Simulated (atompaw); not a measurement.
# Zinc: generating and testing a PAW (atompaw) potential

Task: generate the file, and judge it by its logarithmic derivatives, its ghosts and its cutoff.

Program: atompaw 4.2.0.5. Reference atom: LDA (PW92), scalar-relativistic, spherical and spin-unpolarised. All values are calculated.

### Step 1. The design

The settings as typed:

* element: zinc (Zn, Z = 30)
* type: PAW
* frozen core: [Ne]
* valence charge: 20
* reference configuration: 3s2 3p6 3d10 4s1.75 4p0.25
* partial waves: 3s (bound): rc 1.20 bohr; 4s (bound): rc 1.60 bohr; 3p (bound): rc 0.80 bohr; 4p (bound): rc 1.60 bohr; 3d (bound): rc 1.60 bohr; 3d channel at 0.2 Ry: rc 1.45 bohr
* local potential: bessel scheme, radius 1.40 bohr
* core correction: smooth core density matched at 0.95 bohr
* augmentation charge: sinc compensation charge, radius 1.25 bohr; PAW radius 1.60 bohr; waves and projectors: custom rrkj gramschmidtortho

An earlier all-electron run gives the scale for the radii.

All-electron outer shells of the reference configuration (LDA (PW92), scalar-relativistic, ld1.x):

| shell | level (eV) | outermost node (bohr) | outermost maximum (bohr) |
| --- | --- | --- | --- |
| 2s | -1156.75 | 0.07 | 0.19 |
| 2p | -1004.03 | – | 0.15 |
| 3s | -129.23 | 0.28 | 0.59 |
| 3p | -83.87 | 0.25 | 0.59 |
| 3d | -11.02 | – | 0.56 |
| 4s | -6.62 | 0.85 | 2.06 |
| 4p | -1.54 | 0.92 | 3.00 |

### Step 2. Generating the potential

Zn.input

```
Zn 30
LDA-PW scalarrelativistic loggrid 1500 logderivrange -11 5 401
4 4 3 0 0 0
4 0 1.75
4 1 0.25
0 0 0
c
c
v
v
c
v
v
v
2
1.60 1.25 1.40 0.95
n
n
y
0.2
n
custom rrkj gramschmidtortho sinc
bessel
1.20
1.60
0.80
1.60
1.60
1.45
PWSCFOUT
UPFDX 0.0125d0 UPFXMIN -7.d0 UPFZMESH 30.d0
END
```

Started as:

```
$ atompaw < Zn.input > Zn.log
```

Output in the file Zn (summary file):

```text
 Completed calculations for Zn (AE)

 Exchange-correlation type: LDA, Perdew-Wang correlation

 Radial integration grid is logarithmic 
 r0 =   2.7940573E-04 h =   8.3821719E-03   n =      1500 rmax =   8.0000000E+01

 Scalar relativistic calculation

 AEatom converged in  45 iterations
   nz     =  30.00
   delta  =       6.785526563379E-16

 All Electron Orbital energies:         
  n  l      occupancy      energy
  1  0      2.0000000E+00 -6.9881125E+02
  2  0      2.0000000E+00 -8.5019335E+01
  3  0      2.0000000E+00 -9.4981706E+00
  4  0      1.7500000E+00 -4.8644381E-01
  2  1      6.0000000E+00 -7.3794757E+01
  3  1      6.0000000E+00 -6.1641008E+00
  4  1      2.5000000E-01 -1.1320672E-01
  3  2      1.0000000E+01 -8.0970333E-01

 Total energy
   Total                    :    -3586.54800450001494

 ---
 Completed calculations for Zn (SC)

 Exchange-correlation type: LDA, Perdew-Wang correlation

 Radial integration grid is logarithmic 
 r0 =   2.7940573E-04 h =   8.3821719E-03   n =      1500 rmax =   8.0000000E+01

 Scalar relativistic calculation

 SCatom converged in   4 iterations
   nz     =  30.00
   delta  =       7.456844750532E-17

 Valence Electron Orbital energies:         
  n  l      occupancy      energy
   3  0      2.0000000E+00 -9.4981706E+00
   4  0      1.7500000E+00 -4.8644381E-01
   3  1      6.0000000E+00 -6.1641008E+00
   4  1      2.5000000E-01 -1.1320672E-01
   3  2      1.0000000E+01 -8.0970333E-01

 Total energy
   Total                    :    -3586.54800450222410
   Valence                  :     -544.31568411132116

 PAW parameters: 
       lmax =            2
         rc =    1.6092438276243568     
        irc =         1034
   rc_shape =    1.2513833210384362     
    rc_vloc =    1.4072321004069988     
    rc_core =   0.95690745194267701     
   Vloc: truncated form - Vps(r)=A.sin(qr)/r for r<rc
   Projector type: RRKJ pseudization + Gram-Schmidt ortho.
   Sinc^2 compensation charge shape zeroed at   1.2514E+00

 Number of basis functions     6
 No.   n  nodes  l      Energy         Cp coeff         Occ
  1    3    2    0   -0.9498171E+01  0.1000000E+01  0.2000000E+01
  2    4    3    0   -0.4864438E+00  0.7382763E+00  0.1750000E+01
  3    3    1    1   -0.6164101E+01  0.1000000E+01  0.6000000E+01
  4    4    2    1   -0.1132067E+00  0.9053727E+00  0.2500000E+00
  5    3    0    2   -0.8097033E+00  0.1000000E+01  0.1000000E+02
  6  999    1    2    0.2000000E+00  0.2333028E+00  0.0000000E+00

 Eigenvalues of overlap operator (in the basis of projectors):
    1        3.52851415E-01
    2        5.08367689E-01
    3        5.25584116E-01
    4        1.45030687E+01
    5        3.32153093E+01
    6        6.46250245E+02

 Orbital leakage outside PAW augmentation regions
   orb  is_core?  %out_of_sphere
   1 0    T          -0.00
   2 0    T           0.00
   3 0    F           0.42
   4 0    F          85.06
   2 1    T           0.00
   3 1    F           1.06
   4 1    F          96.15
   3 2    F          10.00

 Summary of PAW energies
   Total valence energy     :   -544.31571693262003
   Smooth energy            :    173.52641542869804
   One center               :   -717.84213236131802
   Smooth kinetic           :    116.33140181559637
   Vloc energy              :     56.57872435989806
   Smooth exch-corr         :    -24.23281573228190
   One-center xc            :   -113.25871565933534
```

It took 7.8 s on 1 thread of Intel Xeon Platinum 8488C, shared host.

All-electron and pseudo partial waves u(r) = r·R(r), from the program's wave files:

| r (bohr) | 4p AE | 4p PS |
| --- | --- | --- |
| 0.062 | 0.0688 | -0.0001 |
| 0.123 | 0.1000 | -0.0003 |
| 0.185 | 0.0635 | -0.0005 |
| 0.246 | -0.0023 | -0.0006 |
| 0.308 | -0.0697 | -0.0004 |
| 0.369 | -0.1215 | 0.0004 |
| 0.431 | -0.1547 | 0.0021 |
| 0.492 | -0.1687 | 0.0049 |
| 0.554 | -0.1670 | 0.0092 |
| 0.615 | -0.1533 | 0.0150 |
| 0.677 | -0.1304 | 0.0228 |
| 0.738 | -0.1019 | 0.0325 |
| 0.800 | -0.0692 | 0.0445 |
| 0.862 | -0.0342 | 0.0587 |
| 0.923 | 0.0010 | 0.0747 |
| 0.985 | 0.0368 | 0.0931 |
| 1.046 | 0.0714 | 0.1129 |
| 1.108 | 0.1055 | 0.1346 |
| 1.169 | 0.1378 | 0.1572 |
| 1.231 | 0.1690 | 0.1810 |
| 1.292 | 0.1980 | 0.2050 |
| 1.354 | 0.2259 | 0.2294 |
| 1.415 | 0.2517 | 0.2531 |
| 1.477 | 0.2761 | 0.2766 |
| 1.538 | 0.2986 | 0.2986 |
| 1.600 | 0.3198 | 0.3198 |

### Step 3. Scattering by logarithmic derivatives

Taken from the files of the generation run. The phase is arctan(r·u′/u) with u = r·R, unwrapped, with energies in Ry. A pole is an energy at which the radial function vanishes at the test radius. The pseudo phase is shifted by a multiple of π to meet the all-electron one at the reference energy. Levels narrower than the energy grid can be missing from the poles. The last column is the largest difference on the grid between −1 and +1 Ry.

```tsv
channel	radius (bohr)	reference (Ry)	poles AE	poles PS	window around the reference with phases within 0.05 rad (Ry)	largest difference near zero (rad)
s	1.61	-0.49	-9.36	-9.36	the whole range	0.005
p	1.61	-0.11	-5.93	-5.93	below 3.0	0.003
d	1.61	-0.81	-0.20	-0.20	below 4.4	0.000
```

Phases (rad) along the scan:

| E (Ry) | s AE | s PS | p AE | p PS |
| --- | --- | --- | --- | --- |
| -11.00 | 1.331 | 1.330 | 1.364 | 1.363 |
| -10.52 | 1.305 | 1.304 | 1.358 | 1.356 |
| -10.04 | 1.228 | 1.227 | 1.350 | 1.348 |
| -9.56 | -1.028 | -1.028 | 1.341 | 1.339 |
| -9.08 | -1.688 | -1.688 | 1.331 | 1.329 |
| -8.60 | -1.744 | -1.744 | 1.317 | 1.315 |
| -8.12 | -1.769 | -1.770 | 1.298 | 1.296 |
| -7.64 | -1.786 | -1.788 | 1.270 | 1.268 |
| -7.16 | -1.801 | -1.802 | 1.215 | 1.213 |
| -6.68 | -1.815 | -1.817 | 1.028 | 1.024 |
| -6.20 | -1.830 | -1.831 | -1.207 | -1.206 |
| -5.72 | -1.845 | -1.846 | -1.657 | -1.658 |
| -5.24 | -1.862 | -1.863 | -1.738 | -1.739 |
| -4.76 | -1.880 | -1.881 | -1.778 | -1.779 |
| -4.28 | -1.902 | -1.903 | -1.806 | -1.807 |
| -3.80 | -1.927 | -1.928 | -1.830 | -1.831 |
| -3.32 | -1.956 | -1.957 | -1.853 | -1.855 |
| -2.84 | -1.993 | -1.994 | -1.878 | -1.879 |
| -2.36 | -2.038 | -2.039 | -1.905 | -1.906 |
| -1.88 | -2.096 | -2.097 | -1.936 | -1.937 |
| -1.40 | -2.174 | -2.174 | -1.973 | -1.973 |
| -0.92 | -2.281 | -2.281 | -2.018 | -2.018 |
| -0.44 | -2.436 | -2.436 | -2.075 | -2.075 |
| 0.04 | -2.664 | -2.665 | -2.149 | -2.149 |
| 0.52 | -2.989 | -2.991 | -2.252 | -2.252 |
| 1.00 | -3.381 | -3.386 | -2.397 | -2.400 |
| 1.48 | -3.741 | -3.750 | -2.611 | -2.620 |
| 1.96 | -4.008 | -4.017 | -2.919 | -2.941 |
| 2.44 | -4.189 | -4.199 | -3.304 | -3.344 |
| 2.92 | -4.314 | -4.323 | -3.676 | -3.726 |
| 3.40 | -4.402 | -4.412 | -3.959 | -4.008 |
| 3.88 | -4.468 | -4.478 | -4.153 | -4.199 |
| 4.36 | -4.519 | -4.529 | -4.286 | -4.329 |
| 4.84 | -4.560 | -4.571 | -4.380 | -4.420 |

### Step 4. Plane-wave convergence, by spherical Bessel functions

A separate test, outside the generator: the pseudo-atom's Hamiltonian at the reference potential is diagonalised in spherical Bessel functions j_l(qr) that vanish at 20 bohr, with q² up to the cutoff.

All-electron valence levels (Ry): 3s -9.4982, 4s -0.4864, 3p -6.1641, 4p -0.1132, 3d -0.8097. The lowest levels of each channel (Ry) by cutoff; the last column sums, over occupied levels, occupation times the distance from the level at 400 Ry. A positive value at high cutoff is not a bound level.

| cutoff (Ry) | s #1 | s #2 | p #1 | p #2 | d #1 | f #1 | Σ f·Δε (mRy) |
| --- | --- | --- | --- | --- | --- | --- | --- |
| 8 | -3.5718 | -0.4281 | -0.1087 | 0.0356 | 0.0463 | 0.1021 | 56847.4 |
| 21 | -9.2379 | -0.4862 | -0.1130 | 0.0348 | -0.7027 | 0.1021 | 37896.8 |
| 45 | -9.4970 | -0.4864 | -5.1460 | -0.1132 | -0.8092 | 0.1021 | 6115.3 |
| 90 | -9.4981 | -0.4865 | -6.1282 | -0.1132 | -0.8097 | 0.1021 | 214.7 |
| 140 | -9.4981 | -0.4865 | -6.1630 | -0.1132 | -0.8097 | 0.1021 | 5.6 |
| 160 | -9.4981 | -0.4865 | -6.1631 | -0.1132 | -0.8097 | 0.1021 | 5.2 |
| 230 | -9.4982 | -0.4865 | -6.1638 | -0.1132 | -0.8097 | 0.1021 | 0.8 |
| 300 | -9.4982 | -0.4865 | -6.1639 | -0.1132 | -0.8097 | 0.1021 | 0.4 |
| 400 | -9.4982 | -0.4865 | -6.1639 | -0.1132 | -0.8097 | 0.1021 | 0.0 |

The sum stays within 10 mRy from 140 Ry and within 1 mRy from 230 Ry. The sum leaves out empty levels, which can need more. Ghost test: no level below the all-electron spectrum of its channel (s, p, d, f tested).

### Step 5. Outcome

```
                                                quantity                                      value
               cutoffs for 10 and 1 mRy, occupied levels                          140 Ry and 230 Ry
                                            bound ghosts                                 none found
largest phase difference near zero energy, channels read                                  0.005 rad
         lowest eigenvalue of the overlap (Bessel basis)                                  0.505 (p)
        share of valence orbitals outside the PAW sphere  3s 0 %, 4s 85 %, 3p 1 %, 4p 96 %, 3d 10 %
                                                UPF file                                    written
```

It counts as very hard, with 140 Ry needed at the looser tolerance. The slowest occupied level is 3p: taken alone it needs 140 Ry to come within 1 mRy, against 55 Ry for 3s. The Bessel-basis test finds no level below the valence levels. Near zero energy the phases of the channels with partial waves agree within 0.005 rad. All of this concerns the isolated atom, not yet a solid.
